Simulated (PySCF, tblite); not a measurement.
# C₅H₁₂GeO: geometry, infrared bands and NMR shifts

What infrared bands and NMR shifts should C₅H₁₂GeO (`CC(=O)[C](C)(C)[GeH3]`) show?

The runs use tblite 0.8.0 and PySCF 2.14.0, with density-fitted response routines of our own; the level of theory stands in each step. All values are computed, except where a source is named. Atoms count from 0, in the outputs and in this text.

### Step 1. The starting structure

19 atoms, charge 0, multiplicity 1; geometry from: force field or distance geometry start.

Bonds of the start (Å): C0–C1 1.51, C1–O2 1.21, C1–C3 1.49, C3–C4 1.50, C3–C5 1.50, C3–Ge6 1.96, C0–H7 1.11, C0–H8 1.10, C0–H9 1.13, C4–H10 1.12, C4–H11 1.12, C4–H12 1.12, C5–H13 1.12, C5–H14 1.10, C5–H15 1.11, Ge6–H16 1.56, Ge6–H17 1.53, Ge6–H18 1.54.

### Step 2. Geometry optimisation with GFN2-xTB

What the job is given:

```
{"job": {"kind": "relax", "xc": "GFN2-xTB", "basis": "xTB"}, "charge": 0, "multiplicity": 1}
C     -1.655600     1.032200     1.048800
C     -1.259600    -0.099200     0.134400
O     -2.072900    -0.776300    -0.452900
C      0.203300    -0.372400     0.003200
C      0.406600    -1.543000    -0.918000
C      0.868700    -0.667500     1.312800
Ge     0.984800     1.268700    -0.718800
H     -1.422300     2.017200     0.604400
H     -1.161300     0.991500     2.028800
H     -2.773900     1.003000     1.227100
H      1.496000    -1.760500    -1.074800
H     -0.030000    -2.455200    -0.436400
H     -0.106900    -1.367600    -1.895900
H      1.973900    -0.810500     1.213300
H      0.697600     0.171700     2.002700
H      0.457400    -1.603300     1.735300
H      0.168200     1.527900    -2.018000
H      0.753700     2.361100     0.332700
H      2.462400     1.091600    -1.105600
```

Started as:

```bash
> OMP_NUM_THREADS=1 python probes_run.py task.json out
```

The driver reads the jobs from task.json and runs them one after another.

The log of the run:

```text
step      E/eV     max force
  0    -619.97592    1.448
  1    -620.12086    0.714
  2    -620.17330    0.617
  3    -620.19457    0.574
  4    -620.22186    0.421
  5    -620.24569    0.411
  6    -620.25999    0.305
  7    -620.27715    0.278
  8    -620.28512    0.215
  9    -620.29025    0.194
 10    -620.29410    0.138
 11    -620.29784    0.177
 12    -620.30065    0.161
 13    -620.30254    0.102
 14    -620.30400    0.101
 15    -620.30540    0.095
 16    -620.30677    0.095
 17    -620.30808    0.087
 18    -620.30933    0.111
 19    -620.31058    0.084
 20    -620.31189    0.110
 21    -620.31318    0.097
 22    -620.31445    0.136
 23    -620.31572    0.145
 24    -620.31689    0.094
 25    -620.31773    0.074
 26    -620.31825    0.051
 27    -620.31868    0.066
 28    -620.31916    0.063
 29    -620.31969    0.070
 30    -620.32016    0.056
 31    -620.32054    0.040
 32    -620.32088    0.047
 33    -620.32123    0.048
 34    -620.32157    0.040
 35    -620.32187    0.039
 36    -620.32218    0.042
 37    -620.32252    0.046
 38    -620.32288    0.046
 39    -620.32323    0.045
 40    -620.32355    0.035
 41    -620.32387    0.054
 42    -620.32417    0.057
 43    -620.32448    0.049
 44    -620.32485    0.051
 45    -620.32542    0.062
 46    -620.32626    0.088
 47    -620.32733    0.100
 48    -620.32842    0.088
 49    -620.32937    0.076
 50    -620.33022    0.070
 51    -620.33122    0.072
 52    -620.33232    0.061
 53    -620.33329    0.083
 54    -620.33321    0.175
 55    -620.33482    0.083
 56    -620.33585    0.111
 57    -620.33939    0.132
 58    -620.34040    0.115
 59    -620.34190    0.119
 60    -620.34344    0.179
 61    -620.34485    0.132
 62    -620.34568    0.175
 63    -620.34647    0.069
 64    -620.34722    0.060
 65    -620.34830    0.057
 66    -620.34894    0.078
 67    -620.35023    0.082
 68    -620.35201    0.117
 69    -620.35359    0.153
 70    -620.35706    0.151
 71    -620.36031    0.130
 72    -620.36569    0.132
 73    -620.36719    0.115
 74    -620.37048    0.202
 75    -620.37225    0.080
 76    -620.37427    0.090
 77    -620.37648    0.137
 78    -620.37831    0.101
 79    -620.38168    0.095
 80    -620.38469    0.099
 81    -620.38654    0.141
 82    -620.38790    0.123
 83    -620.38935    0.081
 84    -620.39047    0.103
 85    -620.39122    0.080
 86    -620.39222    0.081
 87    -620.39327    0.098
 88    -620.39394    0.071
 89    -620.39441    0.054
 90    -620.39487    0.052
 91    -620.39545    0.102
 92    -620.39610    0.116
 93    -620.39665    0.082
 94    -620.39699    0.053
 95    -620.39721    0.042
 96    -620.39744    0.058
 97    -620.39776    0.073
 98    -620.39804    0.056
 99    -620.39830    0.041
100    -620.39857    0.047
101    -620.39892    0.055
102    -620.39932    0.046
103    -620.39966    0.037
104    -620.39992    0.041
105    -620.40014    0.041
106    -620.40041    0.054
107    -620.40071    0.043
108    -620.40101    0.044
109    -620.40136    0.056
110    -620.40182    0.058
111    -620.40244    0.055
112    -620.40304    0.048
113    -620.40341    0.040
114    -620.40364    0.036
115    -620.40389    0.038
116    -620.40424    0.056
117    -620.40463    0.051
118    -620.40492    0.032
119    -620.40511    0.032
120    -620.40532    0.040
121    -620.40564    0.050
122    -620.40612    0.052
123    -620.40669    0.053
124    -620.40725    0.061
125    -620.40787    0.053
126    -620.40850    0.066
127    -620.40925    0.053
128    -620.40973    0.057
129    -620.41015    0.055
130    -620.41061    0.073
131    -620.41133    0.083
132    -620.41189    0.046
133    -620.41223    0.072
134    -620.41247    0.040
135    -620.41267    0.039
136    -620.41286    0.041
137    -620.41302    0.029
138    -620.41313    0.024
139    -620.41321    0.020
140    -620.41328    0.019
141    -620.41334    0.019
142    -620.41339    0.019
143    -620.41343    0.017
144    -620.41345    0.014
145    -620.41348    0.013
146    -620.41351    0.011
147    -620.41353    0.013
148    -620.41356    0.018
149    -620.41360    0.024
150    -620.41365    0.023
151    -620.41371    0.016
152    -620.41377    0.017
153    -620.41383    0.019
154    -620.41387    0.032
155    -620.41392    0.032
156    -620.41397    0.036
157    -620.41402    0.027
158    -620.41407    0.030
159    -620.41416    0.027
160    -620.41429    0.045
161    -620.41456    0.043
162    -620.41512    0.060
163    -620.41588    0.146
164    -620.40151    1.078
165    -620.41670    0.067
166    -620.41729    0.074
167    -620.41839    0.729
168    -620.42092    0.060
169    -620.42237    0.115
170    -620.41584    1.118
171    -620.42441    0.149
172    -620.42570    0.174
173    -620.42269    1.127
174    -620.42910    0.166
175    -620.43067    0.219
176    -620.42797    1.009
177    -620.43442    0.229
178    -620.43611    0.205
179    -620.43577    0.995
180    -620.44149    0.089
181    -620.44382    0.104
182    -620.44551    0.723
183    -620.45054    0.087
184    -620.45248    0.078
185    -620.45361    0.518
186    -620.45624    0.118
187    -620.45719    0.099
188    -620.45886    0.166
189    -620.45985    0.154
190    -620.46087    0.193
191    -620.46289    0.196
192    -620.46448    0.167
193    -620.46596    0.104
194    -620.46715    0.098
195    -620.46818    0.157
196    -620.46934    0.119
197    -620.47050    0.056
198    -620.47127    0.055
199    -620.47183    0.044
200    -620.47228    0.043
201    -620.47262    0.037
202    -620.47293    0.037
203    -620.47322    0.041
204    -620.47353    0.041
205    -620.47388    0.053
206    -620.47423    0.048
207    -620.47451    0.035
208    -620.47471    0.042
209    -620.47493    0.046
210    -620.47523    0.045
211    -620.47557    0.047
212    -620.47589    0.033
213    -620.47612    0.025
214    -620.47627    0.031
215    -620.47637    0.034
216    -620.47648    0.029
217    -620.47657    0.022
218    -620.47661    0.014
219    -620.47665    0.010
220    -620.47668    0.011
221    -620.47671    0.016
222    -620.47674    0.020
223    -620.47676    0.018
224    -620.47678    0.012
225    -620.47680    0.008
```

The steps of the relaxation: (not every step is listed)

| step | energy from step 0 (eV) | largest force (eV/Å) |
| --- | --- | --- |
| 0 | 0.0000 | 1.4480 |
| 1 | -0.1449 | 0.7139 |
| 2 | -0.1974 | 0.6169 |
| 3 | -0.2187 | 0.5742 |
| 4 | -0.2459 | 0.4211 |
| 5 | -0.2698 | 0.4106 |
| 6 | -0.2841 | 0.3051 |
| 7 | -0.3012 | 0.2778 |
| 8 | -0.3092 | 0.2147 |
| 29 | -0.3438 | 0.0704 |
| 50 | -0.3543 | 0.0697 |
| 71 | -0.3844 | 0.1303 |
| 92 | -0.4202 | 0.1156 |
| 113 | -0.4275 | 0.0402 |
| 134 | -0.4366 | 0.0403 |
| 155 | -0.4380 | 0.0316 |
| 176 | -0.4520 | 1.0087 |
| 197 | -0.4946 | 0.0561 |
| 218 | -0.5007 | 0.0144 |
| 220 | -0.5008 | 0.0114 |
| 221 | -0.5008 | 0.0164 |
| 222 | -0.5008 | 0.0202 |
| 223 | -0.5008 | 0.0184 |
| 224 | -0.5009 | 0.0121 |
| 225 | -0.5009 | 0.0077 |

Close pairs (by a distance rule), those that changed most:

| bond | before (Å) | after (Å) | change (Å) |
| --- | --- | --- | --- |
| Ge6–H16 | 1.556 | 1.489 | -0.067 |
| C3–Ge6 | 1.956 | 2.013 | +0.057 |
| C0–H9 | 1.133 | 1.087 | -0.046 |
| Ge6–H17 | 1.534 | 1.492 | -0.042 |
| C4–H10 | 1.122 | 1.089 | -0.033 |
| Ge6–H18 | 1.538 | 1.507 | -0.031 |
| C4–H11 | 1.120 | 1.090 | -0.030 |
| C5–H13 | 1.119 | 1.090 | -0.029 |

The final coordinates are the input of the step that follows.

### Step 3. Vibrational analysis with GFN2-xTB

What the job is given:

```
{"job": {"kind": "ir", "xc": "GFN2-xTB", "basis": "xTB"}, "charge": 0, "multiplicity": 1}
C     -1.976816     0.130112     1.284650
C     -1.091245     0.545016     0.144970
O     -1.444887     1.354180    -0.683543
C      0.280329    -0.063455     0.028564
C      0.138542    -1.470927    -0.554393
C      1.017546    -0.121041     1.361684
Ge     1.200925     1.128051    -1.307750
H     -1.626893     0.619408     2.192397
H     -1.935107    -0.944573     1.440294
H     -3.000991     0.440581     1.093008
H      1.125934    -1.879529    -0.766267
H     -0.366097    -2.141864     0.141216
H     -0.428760    -1.442358    -1.483759
H      2.037091    -0.468067     1.196833
H      1.065317     0.868017     1.815903
H      0.536175    -0.805257     2.059650
H      0.633673     1.001113    -2.679066
H      1.180978     2.555353    -0.874356
H      2.644482     0.704490    -1.387170
```

The log of the run:

```text
mode    cm-1     km/mol
  1      49.4      3.76
  2     132.2      0.52
  3     156.8     13.38
  4     176.2      0.11
  5     188.2      0.38
  6     219.1      0.58
  7     235.4      0.15
  8     249.5      0.93
  9     270.5      3.59
 10     301.7      2.88
 11     351.0      2.91
 12     479.6     63.98
 13     500.6     72.35
 14     556.4      6.07
 15     581.7     11.27
 16     599.8      6.62
 17     764.8    399.05
 18     790.2     31.86
 19     843.8    103.63
 20     866.7    118.46
 21     957.3     11.74
 22     966.4      8.30
 23     972.5     13.05
 24     998.4     16.54
 25    1020.6      1.38
 26    1111.9     71.79
 27    1159.5      2.37
 28    1182.7     18.77
 29    1258.8     75.78
 30    1364.5     38.56
 31    1399.3      3.39
 32    1413.8      1.47
 33    1448.3     11.70
 34    1457.2      8.19
 35    1487.1      1.08
 36    1493.9      2.65
 37    1500.1      5.98
 38    1503.5      6.09
 39    1729.8    252.84
 40    1952.6    236.93
 41    2060.9    380.99
 42    2107.4    433.09
 43    2990.6     34.45
 44    3000.8     55.48
 45    3002.4      9.57
 46    3007.4     57.16
 47    3013.0     12.59
 48    3013.6     23.69
 49    3018.1     11.69
 50    3040.5      9.00
 51    3049.5     14.23
```

Which atoms move in the most intense modes:

| cm⁻¹ | km/mol | atoms |
| --- | --- | --- |
| 765 | 399.1 | H17 34 %, H16 32 %, H18 29 % |
| 844 | 103.6 | H17 47 %, H16 33 %, H18 18 % |
| 867 | 118.5 | H18 51 %, H16 30 %, H17 18 % |
| 1259 | 75.8 | C3 39 %, C1 32 % |
| 1730 | 252.8 | C1 61 %, O2 37 % |
| 1953 | 236.9 | H18 79 %, H17 12 % |
| 2061 | 381.0 | H17 52 %, H16 27 %, H18 20 % |
| 2107 | 433.1 | H16 63 %, H17 35 % |

### Step 4. Nuclear shieldings: PBE0/pcSseg-1

The job, as its differences from that of step 3:

```diff
@@ -1,2 +1,2 @@
-{"job": {"kind": "ir", "xc": "GFN2-xTB", "basis": "xTB"}, "charge": 0, "multiplicity": 1}
+{"job": {"kind": "nmr", "xc": "PBE0", "basis": "pcSseg-1"}, "charge": 0, "multiplicity": 1}
 C     -1.976816     0.130112     1.284650
```

Level: GIAO PBE0/pcSseg-1 NMR shielding, non-relativistic, gas phase.

The log of the run:

```text
coarse grid: 68160 points
cycle   1  E = -2348.9711906142  dE =  6.748e-02  |g| = 1.140e+00  |ddm| = 3.885e+00
cycle   2  E = -2348.6249286118  dE =  3.463e-01  |g| = 1.731e+00  |ddm| = 2.472e+00
cycle   3  E = -2349.1036497662  dE = -4.787e-01  |g| = 4.156e-01  |ddm| = 2.069e+00
cycle   4  E = -2349.1339183992  dE = -3.027e-02  |g| = 8.082e-02  |ddm| = 3.562e-01
cycle   5  E = -2349.1348851389  dE = -9.667e-04  |g| = 1.993e-02  |ddm| = 8.461e-02
cycle   6  E = -2349.1349736005  dE = -8.846e-05  |g| = 6.101e-03  |ddm| = 2.286e-02
cycle   7  E = -2349.1349815183  dE = -7.918e-06  |g| = 1.379e-03  |ddm| = 6.642e-03
final grid: 144752 points
cycle   8  E = -2349.1349536777  dE =  4.349e-07  |g| = 2.292e-03  |ddm| = 5.376e-03
cycle   9  E = -2349.1349511802  dE =  2.498e-06  |g| = 4.400e-03  |ddm| = 5.900e-03
cycle  10  E = -2349.1349546445  dE = -3.464e-06  |g| = 4.259e-04  |ddm| = 3.739e-03
cycle  11  E = -2349.1349546816  dE = -3.710e-08  |g| = 4.995e-05  |ddm| = 4.454e-04
cycle  12  E = -2349.1349546821  dE = -5.243e-10  |g| = 9.389e-06  |ddm| = 6.711e-05
converged SCF energy = -2349.1349546821

GIAO shielding tensors (ppm)
atom      isotropic    diamagn.    paramagn.     s11        s22        s33       span
  0 C      163.010     252.006     -88.996    145.652    155.079    188.299     42.647
  1 C      -36.947     252.680    -289.627   -118.170    -91.557     98.885    217.055
  2 O     -337.271     402.457    -739.728   -868.601   -411.761    268.549   1137.150
  3 C      136.882     252.670    -115.788    106.999    130.170    173.478     66.479
  4 C      160.091     247.470     -87.379    139.174    154.933    186.166     46.992
  5 C      162.563     247.385     -84.822    146.641    157.213    183.836     37.196
  6 Ge    1533.726    2756.518   -1222.792   1454.550   1467.826   1678.801    224.251
  7 H       29.623      29.831      -0.208     25.258     29.529     34.082      8.825
  8 H       29.240      31.248      -2.008     24.892     30.424     32.405      7.513
  9 H       29.736      28.645       1.091     25.920     27.588     35.701      9.781
 10 H       30.173      31.420      -1.247     25.776     28.811     35.931     10.155
 11 H       30.491      31.556      -1.065     26.256     28.923     36.294     10.039
 12 H       30.339      31.520      -1.181     25.381     28.899     36.735     11.354
 13 H       30.293      31.224      -0.931     25.438     29.344     36.098     10.660
 14 H       30.345      31.640      -1.295     25.841     28.486     36.709     10.867
 15 H       30.461      31.696      -1.235     26.778     28.651     35.955      9.177
 16 H       27.828      30.518      -2.690     21.596     22.752     39.136     17.540
 17 H       28.048      30.454      -2.405     21.798     23.049     39.298     17.500
 18 H       28.506      30.648      -2.143     21.941     24.028     39.548     17.607
```

Wall time 48 s (1 thread of Intel Xeon Platinum 8259CL at 2.50GHz, shared host); peak memory 1 GiB.

Shifts follow as δ = σ(reference) − σ, with reference shieldings (ppm) from runs at the same level and on the same kind of geometry: 1H TMS 31.72, 13C TMS 186.9, 17O H2O 336.1, 73Ge GeMe4 1331. The references are single molecules in the gas phase, so shifts against H2O, NH3, PH3, H3PO4 or CFCl3 are not on the usual liquid scales and can be off by tens of ppm. Atoms listed in one row are averaged.

| atoms | environment | σ (ppm) | δ (ppm) |
| --- | --- | --- | --- |
| C1 | ketone carbonyl carbon | -36.9 | 223.9 |
| C3 | fully substituted sp3 carbon bonded to Ge, α to a carbonyl | 136.9 | 50.0 |
| C4, C5 | methyl carbon | 161.3 | 25.6 |
| C0 | methyl carbon α to a carbonyl | 163.0 | 23.9 |
| H16, H17, H18 | hydrogen on a germanium bonded to C | 28.13 | 3.59 |
| H7, H8, H9 | hydrogen on a methyl carbon α to a carbonyl | 29.53 | 2.18 |
| H10, H11, H12, H13, H14, H15 | hydrogen on a methyl carbon | 30.35 | 1.37 |
| O2 | ketone oxygen | -337.3 | 673.3 |
| Ge6 | germanium bonded to C, 3 H | 1534 | -203 |

Charges from the same density, by scheme (e):

| atoms | Mulliken | IAO | Hirshfeld | ESP fit |
| --- | --- | --- | --- | --- |
| C0 | -0.22 | -0.47 | -0.12 | -0.62 |
| C1 | 0.31 | 0.39 | 0.17 | 0.66 |
| O2 | -0.37 | -0.41 | -0.21 | -0.52 |
| C3 | -0.88 | -0.22 | -0.06 | 0.22 |
| C4, C5 | -0.14 | -0.41 | -0.12 | -0.53 |
| Ge6 | 0.35 | 0.47 | 0.28 | 0.19 |

Mayer bond orders: C0–C1 1.03, C1–O2 1.97, C1–C3 0.84, C3–C4 0.99, C3–C5 1.00, C3–Ge6 0.82.

### Step 5. Results

```
                                                               quantity                        value
                              strongest single infrared mode (GFN2-xTB)        2107 cm⁻¹, 433 km/mol
                                           zero-point energy (GFN2-xTB)                94.3 kcal/mol
13C shifts against TMS (PBE0/pcSseg-1, means over atoms taken as alike)  223.9, 50.0, 25.6, 23.9 ppm
 1H shifts against TMS (PBE0/pcSseg-1, means over atoms taken as alike)         3.59, 2.18, 1.37 ppm
                                 17O shifts against H2O (PBE0/pcSseg-1)                    673.3 ppm
                              73Ge shifts against GeMe4 (PBE0/pcSseg-1)                     -203 ppm
```

The optimisation took 225 steps and gained 0.501 eV; among the close pairs (by a distance rule), Ge6–H16 changed most, from 1.556 to 1.489 Å. No mode is imaginary among the 51: a minimum at this level. The strongest single mode, at 2107 cm⁻¹, moves mainly H16 and H17. GFN2-xTB is a fitted tight-binding method: band positions and strengths are rough. Its intensities can rank the bands wrongly. The most deshielded carbon is C1 (ketone carbonyl carbon), at 223.9 ppm: the double bond to the heteroatom, with no lone-pair donor beside it, deshields it most. At PBE0/pcSseg-1: Shielding is most anisotropic at O2 (span 1137 ppm, paramagnetic term -740 ppm). Spin-orbit coupling is left out, which matters for shieldings and couplings at and beside the heavy atoms.
